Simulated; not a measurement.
# ZnO (honeycomb monolayer type, one sheet): Wannier inputs, tried as typed

Aim: run 4 Wannier inputs for ZnO (honeycomb monolayer type, one sheet) as typed, and read from each log whether it ends well.

Method: plane waves, PAW; the settings change from run to run, as each input shows.

2 further runs of the same task are left out: 2 that didn't finish.

## Step 1: The system as given

Symmetry: P-6m2, No. 187, hexagonal system. The conventional cell has a = 3.241 Å, b = 3.241 Å, c = 24.600 Å, α = 90.00°, β = 90.00°, γ = 120.00°. Zn (site symmetry -6m2) is surrounded by 3 O at 1.87 Å. O (site symmetry -6m2) is surrounded by 3 Zn at 1.87 Å.

Structure file:

```xyz
2
Lattice="3.2406 0.0000 0.0000 -1.6203 2.8064 0.0000 0.0000 0.0000 24.6000" Properties=species:S:1:pos:R:3 pbc="T T T"
Zn    0.0000    1.8710    8.2000
O     1.6203    0.9355    8.2000
```

Cell and atoms come from an earlier r2SCAN relaxation. The cell holds one sheet and vacuum, and is periodic in the plane alone; ε, where given, is a mean over the whole height of the cell, so ε₂ and ε₁ − 1 scale inversely with that height and aren't the sheet's own values.

## Step 2: Run 1

input.yaml reads:

```yaml
crystal:
  lattice:
    - [3.2406025381, 0.0, 0.0]
    - [-1.620301269, 2.8064441216, 0.0]
    - [0.0, 0.0, 24.6]
  atoms:
    - { symbol: Zn, position: [0.3333333333, 0.6666666667, 0.3333333333] }
    - { symbol: O, position: [0.6666666667, 0.3333333333, 0.3333333333] }
  periodic: [true, true, false]
kpoints:
  mp_grid: { grid: [9, 9, 1] }
  band_path:
    path:
      - [0, 0, 0]
      - [0.5, 0, 0]
      - [0.3333333333333, 0.3333333333333, 0]
      - [0, 0, 0]
    npoints: 10
hamiltonian:
  xc: pbe
scf:
  occupations: { method: fixed }
  n_extra_bands: 6
output:
  forces: false
  stress: false
  eigenvalues: true
  wannier:
    kmesh: [1, 1, 1]
    projections: [{ species: O, l: p, shell: 2 }]
    minimise: true
    write_hr: true
    conv_tol: 1.0e-08
    max_iter: 1000
```

The run is started by

```
dft run input.yaml --threads 4 --pin off --max-ram 5529MiB --backend cpu --events-out ev --progress --plain --runs-dir out
```

Standard output:

```text
Warning: RAYON_NUM_THREADS=4 ignored (pool sized by the plan → 4); use --threads N
scf.n_extra_bands = 6 over 9 filled bands (N_el = 18.0): the run solves 15 bands
Engine: dft, aarch64-unknown-linux-gnu
Pseudopotentials: kind: paw
Pseudopotential: Zn, paw, valence charge 12, recommended cutoff 420 eV (normal), Zn.paw
Pseudopotential: O, paw, valence charge 6, recommended cutoff 420 eV (normal), O.paw
Functional definition: PBE
  parameter kappa = 0.804
  parameter beta = 0.06672455060314922
  exchange = pbe_x(kappa = kappa, mu = beta*pi^2/3)
  correlation = pbe_c(beta = beta)
Crystal: 2 atoms, lattice volume = 223.726 Å³
Basis set: ecut = 420 eV, 4463 PW (Γ)
Bands: 15, of which v1, the nominal top of the filled ones, is band 9 counted from 1 (8 counted from 0)
Symmetry: 12 space group operations
Space group: P-6m2 (ITA 187), of the structure as read, at distance tolerance 6.1e-5 Å
k-points: 12 of 81 (time reversal used)
Non-local potential: Zn, projectors of the file, l = 0: 2, l = 1: 2, l = 2: 3, l = 3: 1
Non-local potential: O, projectors of the file, l = 0: 2, l = 1: 2, l = 2: 1
PAW form: soft (Blöchl's): semilocal exchange-correlation on the pseudo side does not see the compensation charge
PAW one-centre angular grid: Zn, 590 points (default); XC on 64 Gauss nodes
PAW one-centre angular grid: O, 110 points (default); XC on 64 Gauss nodes
Initial density: superposition of atomic densities (neutral atoms: chi_scale 0, normalization atom), corrected by the library's trained network
Initial wavefunctions: pseudopotential atomic-orbital guess
Functional: x = pbe(κ = 0.804, μ = 0.2195149727645171), c = pbe(β = 0.06672455060314922)
SCF iter   1: F=—  HF=-3886.390942 eV  |F-HF|=—  |Δ(HF+E_count)|=         —  Δρ=1.74e-3  dr2=3.35e-3  ethr=1.77e-3  ⟨swp⟩=5.6  Hψ=946  notcnv=0  defer=48
preconditioner: auto → none  [insulator: Δε(μ)=1.677 eV  Ē_g=12.579 eV  n_scr=14 (ndim 8)  ℏωp=10.5 eV  f_vac=0.840  ε∞_Penn≈1.7]
SCF iter   2: F=—  HF=-3886.392033 eV  |F-HF|=—  |Δ(HF+E_count)|=   1.09e-3  Δρ=5.01e-4  dr2=3.90e-4  ethr=1.86e-5  ⟨swp⟩=3.4  Hψ=492  notcnv=0  defer=48
SCF iter   3: F=—  HF=-3886.392231 eV  |F-HF|=—  |Δ(HF+E_count)|=   1.98e-4  Δρ=3.85e-4  dr2=1.95e-4  ethr=2.16e-6  ⟨swp⟩=2.5  Hψ=299  notcnv=0  defer=48
SCF iter   4: F=—  HF=-3886.392512 eV  |F-HF|=—  |Δ(HF+E_count)|=   2.82e-4  Δρ=2.08e-4  dr2=5.46e-5  ethr=1.08e-6  ⟨swp⟩=2.9  Hψ=292  notcnv=0  defer=48
SCF iter   5: F=—  HF=-3886.392594 eV  |F-HF|=—  |Δ(HF+E_count)|=   8.19e-5  Δρ=5.13e-5  dr2=4.10e-6  ethr=3.03e-7  ⟨swp⟩=3.2  Hψ=307  notcnv=0  defer=48
iter 6 met the thresholds in force, and the SCF goes on: an eigenvalue changes by 38.53 meV, over its tolerance of 10.00 meV (output.eigenvalues, Limitations)
SCF iter   6: F=-3886.392615 eV  HF=-3886.392614 eV  |F-HF|=1.14e-6  |Δ(HF+E_count)|=   2.01e-5  Δρ=8.07e-6  dr2=9.63e-8  ethr=5.56e-10  ⟨swp⟩=11.7  Hψ=1313  notcnv=0
SCF iter   7: F=-3886.392615 eV  HF=-3886.392615 eV  |F-HF|=1.11e-9  |Δ(HF+E_count)|=   1.19e-6  Δρ=2.06e-6  dr2=7.24e-9  ethr=5.35e-10  ⟨swp⟩=5.8  Hψ=879  notcnv=0
SCF 1 converged in 7 iterations: F = -3886.392615 eV  dr2 = 7.24e-9
NSCF: frozen V_eff on 31 k-points
NSCF: frozen V_eff on 1 k-points
SCF converged after 7 iterations
an eigenvalue changed by more than its tolerance at an iteration that met the thresholds in force, so the SCF went on 1 time: the last check found none over its tolerance
Free energy (F): -3886.392615 eV
Harris-Foulkes:  -3886.392615 eV  (|F-HF|=1.11e-9)
Internal energy: -3886.392615 eV  (E = F + TS)
E sigma→0 (E₀):  -3886.392615 eV
Fermi energy:    -5.054533 eV
--- Per-component energies (eV) ---
  E_band       = -191.316909
  E_kinetic    = 304.947718
  E_local      = -20203.215820  (includes V_loc(G=0)·N_el)
  E_nonlocal   = 665.898524
  E_hartree    = 9810.810384
  E_xc         = -209.605997
  E_vxc        = -144.276938  (∫ρ·V_xc dr)
  E_paw        = -1988.314550  (= ΣΔE_a)
  E_vpaw       = -436.294872  (= ΣTr[D̂ρ^β])
  E_aug_tail   = 0.002120  (compensation charges beyond the density's cutoff)
  E_ewald      = 7733.085007
  E_smearing   = -0.000000  (= −TS)
  E_closure    = -0.000000  (closes the sum)
  Σ components = -3886.392615   (vs F -3886.392615, Δ=0.00e0)
--- Band table (eV; the first three rows and the last of 12) ---
  k-point 0: bands = ["-22.8113", "-11.4116", "-11.4116", "-9.9304", "-9.8910", "-9.8910", "-7.8314", "-5.0545", "-5.0545", "-3.3964", "-0.7253 (-0.7259°)", "-0.0013 (-0.0544°?)", "0.4403", "0.8189", "1.6075"]
  k-point 1: bands = ["-22.7525", "-11.4380", "-11.3247", "-9.9953", "-9.9134", "-9.8962", "-7.6094", "-5.7015", "-5.2736", "-2.7669", "-0.5661 (-0.5665°)", "0.2554 (0.1940°?)", "0.6551", "1.0718", "1.8000"]
  k-point 2: bands = ["-22.6007", "-11.4630", "-11.0816", "-10.1993", "-9.9093", "-9.8709", "-7.0902", "-6.8277", "-5.8300", "-1.6534", "-0.1287 (-0.1288°)", "1.0013 (0.9209°?)", "1.3011", "1.8133", "2.3805"]
  k-point 11: bands = ["-22.2231", "-10.9491", "-10.4489", "-10.0954", "-10.0285", "-9.2087", "-9.0158", "-8.8277", "-5.9038", "1.7349", "2.3497", "3.9217", "4.5207 (4.5207°)", "4.8644", "5.7628"]
  ° read free of the cell's end (the report's vacuum.weakly_bound_levels)
  °? not known for the slab's own: over its row's bound_up_to_ev there, or no deeper under its free states than its continued_xc_part_ev in size
Wannier search: line search 1 of at most 1000: gauge-dependent spread (as the search counts it) 0.1338881 Å², largest recent change 5.6e-17 Å² and fall left 2.5e-20 Å² against conv_tol 1.0e-8 Å², 0 stops escaped
```

Run time: 2.7 s. Hardware: 4 threads of Arm Neoverse V1, shared host; peak memory 0.43 GiB.

wannier.win names the bands that the functions span: combinations of 1-9 (counted from 1; 9 are filled). Combinations are drawn from entangled bands, so such a model needn't follow any one band.

The head of wannier.spreads.toml:

```toml
omega_i_ang2 = 1.788881898796225
omega_d_ang2 = 0.0790623303580321
omega_od_ang2 = 0.021840771085546974
omega_total_ang2 = 1.889785000239804
least_projectability = 0.8759178667352402
b_vectors_match_mmn = true
n_iter = 21
converged = true
rejected_fitted_steps = 1
```

The functions (centres in Å, on-site energies from the top of the filled bands):

```
n      x      y      z  spread (Å²)  on-site (eV)  nearest atoms  distance (Å)
1  1.620  0.936  8.200        0.630        -1.005             O2          0.00
2  1.620  0.935  8.200        0.630        -1.005             O2          0.00
3  1.621  0.936  8.200        0.630        -1.005             O2          0.00
```

Along the path each interpolated band stays within 1.00, 1.32, 1.32 eV of the nearest computed level, from the lowest band up.

Misses of an eV or more mean that the model does not follow those bands.

What is wrong: The run ends without an error, but its result can't be used. The Wannier mesh is a single point. To mend it, use at least a few divisions an axis.

## Step 3: Run 2

Changes to input.yaml since step 2:

```diff
@@ -28,4 +28,4 @@
   wannier:
-    kmesh: [1, 1, 1]
-    projections: [{ species: O, l: p, shell: 2 }]
+    kmesh: [3, 3, 1]
+    projections: [{ species: Zn, l: d, shell: 3 }]
     minimise: true
```

The run is started by

```
dft run input.yaml --threads 4 --pin off --max-ram 5529MiB --backend cpu --events-out ev --progress --plain --runs-dir out
```

Standard output:

```text
Warning: RAYON_NUM_THREADS=4 ignored (pool sized by the plan → 4); use --threads N
scf.n_extra_bands = 6 over 9 filled bands (N_el = 18.0): the run solves 15 bands
[... 9 set-up lines as earlier in the session ...]
Crystal: 2 atoms, lattice volume = 223.726 Å³
Basis set: ecut = 420 eV, 4463 PW (Γ)
Bands: 15, of which v1, the nominal top of the filled ones, is band 9 counted from 1 (8 counted from 0)
[... 2 set-up lines as earlier in the session ...]
k-points: 12 of 81 (time reversal used)
[... 8 set-up lines as earlier in the session ...]
SCF iter   1: F=—  HF=-3886.390942 eV  |F-HF|=—  |Δ(HF+E_count)|=         —  Δρ=1.74e-3  dr2=3.35e-3  ethr=1.77e-3  ⟨swp⟩=5.6  Hψ=946  notcnv=0  defer=48
preconditioner: auto → none  [insulator: Δε(μ)=1.677 eV  Ē_g=12.579 eV  n_scr=14 (ndim 8)  ℏωp=10.5 eV  f_vac=0.840  ε∞_Penn≈1.7]
SCF iter   2: F=—  HF=-3886.392033 eV  |F-HF|=—  |Δ(HF+E_count)|=   1.09e-3  Δρ=5.01e-4  dr2=3.90e-4  ethr=1.86e-5  ⟨swp⟩=3.4  Hψ=492  notcnv=0  defer=48
SCF iter   3: F=—  HF=-3886.392231 eV  |F-HF|=—  |Δ(HF+E_count)|=   1.98e-4  Δρ=3.85e-4  dr2=1.95e-4  ethr=2.16e-6  ⟨swp⟩=2.5  Hψ=299  notcnv=0  defer=48
SCF iter   4: F=—  HF=-3886.392512 eV  |F-HF|=—  |Δ(HF+E_count)|=   2.82e-4  Δρ=2.08e-4  dr2=5.46e-5  ethr=1.08e-6  ⟨swp⟩=2.9  Hψ=292  notcnv=0  defer=48
SCF iter   5: F=—  HF=-3886.392594 eV  |F-HF|=—  |Δ(HF+E_count)|=   8.19e-5  Δρ=5.13e-5  dr2=4.10e-6  ethr=3.03e-7  ⟨swp⟩=3.2  Hψ=307  notcnv=0  defer=48
iter 6 met the thresholds in force, and the SCF goes on: an eigenvalue changes by 38.53 meV, over its tolerance of 10.00 meV (output.eigenvalues, Limitations)
SCF iter   6: F=-3886.392615 eV  HF=-3886.392614 eV  |F-HF|=1.14e-6  |Δ(HF+E_count)|=   2.01e-5  Δρ=8.07e-6  dr2=9.63e-8  ethr=5.56e-10  ⟨swp⟩=11.7  Hψ=1313  notcnv=0
SCF iter   7: F=-3886.392615 eV  HF=-3886.392615 eV  |F-HF|=1.11e-9  |Δ(HF+E_count)|=   1.19e-6  Δρ=2.06e-6  dr2=7.24e-9  ethr=5.35e-10  ⟨swp⟩=5.8  Hψ=879  notcnv=0
SCF 1 converged in 7 iterations: F = -3886.392615 eV  dr2 = 7.24e-9
NSCF: frozen V_eff on 31 k-points
NSCF: frozen V_eff on 6 k-points
the Wannier pass solved 6 of the 9 points of its mesh, and has the states at the others by symmetry: states obtained by the crystal's operations at points that were solved too leave a residual of 1.09e-13 eV (read by the count's bands and the next), within 1.67e-5 eV
SCF converged after 7 iterations
an eigenvalue changed by more than its tolerance at an iteration that met the thresholds in force, so the SCF went on 1 time: the last check found none over its tolerance
Free energy (F): -3886.392615 eV
Harris-Foulkes:  -3886.392615 eV  (|F-HF|=1.11e-9)
Internal energy: -3886.392615 eV  (E = F + TS)
E sigma→0 (E₀):  -3886.392615 eV
Fermi energy:    -5.054533 eV
--- Per-component energies (eV) ---
  E_band       = -191.316909
  E_kinetic    = 304.947718
  E_local      = -20203.215820  (includes V_loc(G=0)·N_el)
  E_nonlocal   = 665.898524
  E_hartree    = 9810.810384
  E_xc         = -209.605997
  E_vxc        = -144.276938  (∫ρ·V_xc dr)
  E_paw        = -1988.314550  (= ΣΔE_a)
  E_vpaw       = -436.294872  (= ΣTr[D̂ρ^β])
  E_aug_tail   = 0.002120  (compensation charges beyond the density's cutoff)
  E_ewald      = 7733.085007
  E_smearing   = -0.000000  (= −TS)
  E_closure    = -0.000000  (closes the sum)
  Σ components = -3886.392615   (vs F -3886.392615, Δ=0.00e0)
--- Band table (eV; the first three rows and the last of 12) ---
  k-point 0: bands = ["-22.8113", "-11.4116", "-11.4116", "-9.9304", "-9.8910", "-9.8910", "-7.8314", "-5.0545", "-5.0545", "-3.3964", "-0.7253 (-0.7259°)", "-0.0013 (-0.0544°?)", "0.4403", "0.8189", "1.6075"]
  k-point 1: bands = ["-22.7525", "-11.4380", "-11.3247", "-9.9953", "-9.9134", "-9.8962", "-7.6094", "-5.7015", "-5.2736", "-2.7669", "-0.5661 (-0.5665°)", "0.2554 (0.1940°?)", "0.6551", "1.0718", "1.8000"]
  k-point 2: bands = ["-22.6007", "-11.4630", "-11.0816", "-10.1993", "-9.9093", "-9.8709", "-7.0902", "-6.8277", "-5.8300", "-1.6534", "-0.1287 (-0.1288°)", "1.0013 (0.9209°?)", "1.3011", "1.8133", "2.3805"]
  k-point 11: bands = ["-22.2231", "-10.9491", "-10.4489", "-10.0954", "-10.0285", "-9.2087", "-9.0158", "-8.8277", "-5.9038", "1.7349", "2.3497", "3.9217", "4.5207 (4.5207°)", "4.8644", "5.7628"]
  ° read free of the cell's end (the report's vacuum.weakly_bound_levels)
  °? not known for the slab's own: over its row's bound_up_to_ev there, or no deeper under its free states than its continued_xc_part_ev in size
Wannier search: line search 1 of at most 1000: gauge-dependent spread (as the search counts it) 0.0695089 Å², largest recent change 2.7e-3 Å² and fall left 4.8e-5 Å² against conv_tol 1.0e-8 Å², 0 stops escaped
```

It took 2.9 s on 4 threads of Arm Neoverse V1, shared host; peak memory 0.43 GiB.

wannier.win names the bands that the functions span: combinations of 2-9 (counted from 1; 9 are filled). Combinations are drawn from entangled bands, so such a model needn't follow any one band.

The head of wannier.spreads.toml:

```toml
omega_i_ang2 = 2.7179705256539286
omega_d_ang2 = 0.01700223084988118
omega_od_ang2 = 0.039827180274146064
omega_total_ang2 = 2.774799936777956
least_projectability = 0.88746209408897
b_vectors_match_mmn = true
n_iter = 21
converged = true
rejected_fitted_steps = 0
```

The functions (centres in Å, on-site energies from the top of the filled bands):

```csv
n,x,y,z,spread (Å²),on-site (eV),nearest atoms,distance (Å)
1,-0.082,1.824,8.200,0.617,-5.271,Zn1,0.09
2,0.000,1.840,8.200,0.461,-5.084,Zn1,0.03
3,0.000,1.903,8.200,0.461,-5.084,Zn1,0.03
4,0.000,1.966,8.200,0.617,-5.271,Zn1,0.09
5,0.082,1.824,8.200,0.617,-5.271,Zn1,0.09
```

Along the path each interpolated band stays within 0.31, 0.27, 0.22, 0.01, 0.25 eV of the nearest computed level, from the lowest band up.

## Step 4: Run 3

Changes to input.yaml since step 3:

```diff
@@ -28,4 +28,4 @@
   wannier:
-    kmesh: [3, 3, 1]
-    projections: [{ species: Zn, l: d, shell: 3 }]
+    kmesh: [6, 6, 1]
+    projections: [{ species: O, l: s, shell: 2 }, { species: O, l: p, shell: 2 }]
     minimise: true
@@ -34 +34,2 @@
     max_iter: 1000
+    stability_check: false
```

The run is started by

```
dft run input.yaml --threads 4 --pin off --max-ram 5529MiB --backend cpu --events-out ev --progress --plain --runs-dir out
```

Standard output:

```text
Warning: RAYON_NUM_THREADS=4 ignored (pool sized by the plan → 4); use --threads N
scf.n_extra_bands = 6 over 9 filled bands (N_el = 18.0): the run solves 15 bands
[... 9 set-up lines as earlier in the session ...]
Crystal: 2 atoms, lattice volume = 223.726 Å³
Basis set: ecut = 420 eV, 4463 PW (Γ)
Bands: 15, of which v1, the nominal top of the filled ones, is band 9 counted from 1 (8 counted from 0)
[... 2 set-up lines as earlier in the session ...]
k-points: 12 of 81 (time reversal used)
[... 8 set-up lines as earlier in the session ...]
SCF iter   1: F=—  HF=-3886.390942 eV  |F-HF|=—  |Δ(HF+E_count)|=         —  Δρ=1.74e-3  dr2=3.35e-3  ethr=1.77e-3  ⟨swp⟩=5.6  Hψ=946  notcnv=0  defer=48
preconditioner: auto → none  [insulator: Δε(μ)=1.677 eV  Ē_g=12.579 eV  n_scr=14 (ndim 8)  ℏωp=10.5 eV  f_vac=0.840  ε∞_Penn≈1.7]
SCF iter   2: F=—  HF=-3886.392033 eV  |F-HF|=—  |Δ(HF+E_count)|=   1.09e-3  Δρ=5.01e-4  dr2=3.90e-4  ethr=1.86e-5  ⟨swp⟩=3.4  Hψ=492  notcnv=0  defer=48
SCF iter   3: F=—  HF=-3886.392231 eV  |F-HF|=—  |Δ(HF+E_count)|=   1.98e-4  Δρ=3.85e-4  dr2=1.95e-4  ethr=2.16e-6  ⟨swp⟩=2.5  Hψ=299  notcnv=0  defer=48
SCF iter   4: F=—  HF=-3886.392512 eV  |F-HF|=—  |Δ(HF+E_count)|=   2.82e-4  Δρ=2.08e-4  dr2=5.46e-5  ethr=1.08e-6  ⟨swp⟩=2.9  Hψ=292  notcnv=0  defer=48
SCF iter   5: F=—  HF=-3886.392594 eV  |F-HF|=—  |Δ(HF+E_count)|=   8.19e-5  Δρ=5.13e-5  dr2=4.10e-6  ethr=3.03e-7  ⟨swp⟩=3.2  Hψ=307  notcnv=0  defer=48
iter 6 met the thresholds in force, and the SCF goes on: an eigenvalue changes by 38.53 meV, over its tolerance of 10.00 meV (output.eigenvalues, Limitations)
SCF iter   6: F=-3886.392615 eV  HF=-3886.392614 eV  |F-HF|=1.14e-6  |Δ(HF+E_count)|=   2.01e-5  Δρ=8.07e-6  dr2=9.63e-8  ethr=5.56e-10  ⟨swp⟩=11.7  Hψ=1313  notcnv=0
SCF iter   7: F=-3886.392615 eV  HF=-3886.392615 eV  |F-HF|=1.11e-9  |Δ(HF+E_count)|=   1.19e-6  Δρ=2.06e-6  dr2=7.24e-9  ethr=5.35e-10  ⟨swp⟩=5.8  Hψ=879  notcnv=0
SCF 1 converged in 7 iterations: F = -3886.392615 eV  dr2 = 7.24e-9
NSCF: frozen V_eff on 31 k-points
NSCF: frozen V_eff on 10 k-points
the Wannier pass solved 10 of the 36 points of its mesh, and has the states at the others by symmetry: states obtained by the crystal's operations at points that were solved too leave a residual of 1.27e-13 eV (read by the count's bands and the next), within 8.33e-6 eV
SCF converged after 7 iterations
an eigenvalue changed by more than its tolerance at an iteration that met the thresholds in force, so the SCF went on 1 time: the last check found none over its tolerance
Free energy (F): -3886.392615 eV
Harris-Foulkes:  -3886.392615 eV  (|F-HF|=1.11e-9)
Internal energy: -3886.392615 eV  (E = F + TS)
E sigma→0 (E₀):  -3886.392615 eV
Fermi energy:    -5.054533 eV
--- Per-component energies (eV) ---
  E_band       = -191.316909
  E_kinetic    = 304.947718
  E_local      = -20203.215820  (includes V_loc(G=0)·N_el)
  E_nonlocal   = 665.898524
  E_hartree    = 9810.810384
  E_xc         = -209.605997
  E_vxc        = -144.276938  (∫ρ·V_xc dr)
  E_paw        = -1988.314550  (= ΣΔE_a)
  E_vpaw       = -436.294872  (= ΣTr[D̂ρ^β])
  E_aug_tail   = 0.002120  (compensation charges beyond the density's cutoff)
  E_ewald      = 7733.085007
  E_smearing   = -0.000000  (= −TS)
  E_closure    = -0.000000  (closes the sum)
  Σ components = -3886.392615   (vs F -3886.392615, Δ=0.00e0)
--- Band table (eV; the first three rows and the last of 12) ---
  k-point 0: bands = ["-22.8113", "-11.4116", "-11.4116", "-9.9304", "-9.8910", "-9.8910", "-7.8314", "-5.0545", "-5.0545", "-3.3964", "-0.7253 (-0.7259°)", "-0.0013 (-0.0544°?)", "0.4403", "0.8189", "1.6075"]
  k-point 1: bands = ["-22.7525", "-11.4380", "-11.3247", "-9.9953", "-9.9134", "-9.8962", "-7.6094", "-5.7015", "-5.2736", "-2.7669", "-0.5661 (-0.5665°)", "0.2554 (0.1940°?)", "0.6551", "1.0718", "1.8000"]
  k-point 2: bands = ["-22.6007", "-11.4630", "-11.0816", "-10.1993", "-9.9093", "-9.8709", "-7.0902", "-6.8277", "-5.8300", "-1.6534", "-0.1287 (-0.1288°)", "1.0013 (0.9209°?)", "1.3011", "1.8133", "2.3805"]
  k-point 11: bands = ["-22.2231", "-10.9491", "-10.4489", "-10.0954", "-10.0285", "-9.2087", "-9.0158", "-8.8277", "-5.9038", "1.7349", "2.3497", "3.9217", "4.5207 (4.5207°)", "4.8644", "5.7628"]
  ° read free of the cell's end (the report's vacuum.weakly_bound_levels)
  °? not known for the slab's own: over its row's bound_up_to_ev there, or no deeper under its free states than its continued_xc_part_ev in size
Wannier search: line search 1 of at most 1000: gauge-dependent spread (as the search counts it) 0.7962533 Å², largest recent change 7.3e-3 Å² against conv_tol 1.0e-8 Å², 0 stops escaped
```

It took 3.2 s on 4 threads of Arm Neoverse V1, shared host; peak memory 0.43 GiB.

wannier.win names the bands that the functions span: 1, combinations of 2-9 (counted from 1; 9 are filled). Combinations are drawn from entangled bands, so such a model needn't follow any one band.

The head of wannier.spreads.toml:

```toml
omega_i_ang2 = 4.387891459938487
omega_d_ang2 = 0.03111879355664721
omega_od_ang2 = 0.5547490413004079
omega_total_ang2 = 4.973759294795542
least_projectability = 0.7850036129598027
b_vectors_match_mmn = true
n_iter = 72
converged = true
```

The functions (centres in Å, on-site energies from the top of the filled bands):

```
n      x      y      z  spread (Å²)  on-site (eV)  nearest atoms  distance (Å)
1  1.620  1.226  8.200        0.939       -11.332             O2          0.29
2  1.620  0.935  8.200        1.316        -1.476             O2          0.00
3  1.620  1.053  8.200        1.658        -2.763             O2          0.12
4  1.620  0.527  8.200        1.061        -8.769             O2          0.41
```

Along the path each interpolated band stays within 0.00, 0.77, 0.29, 0.13 eV of the nearest computed level, from the lowest band up.

(Part 1 of 2 ends here.)
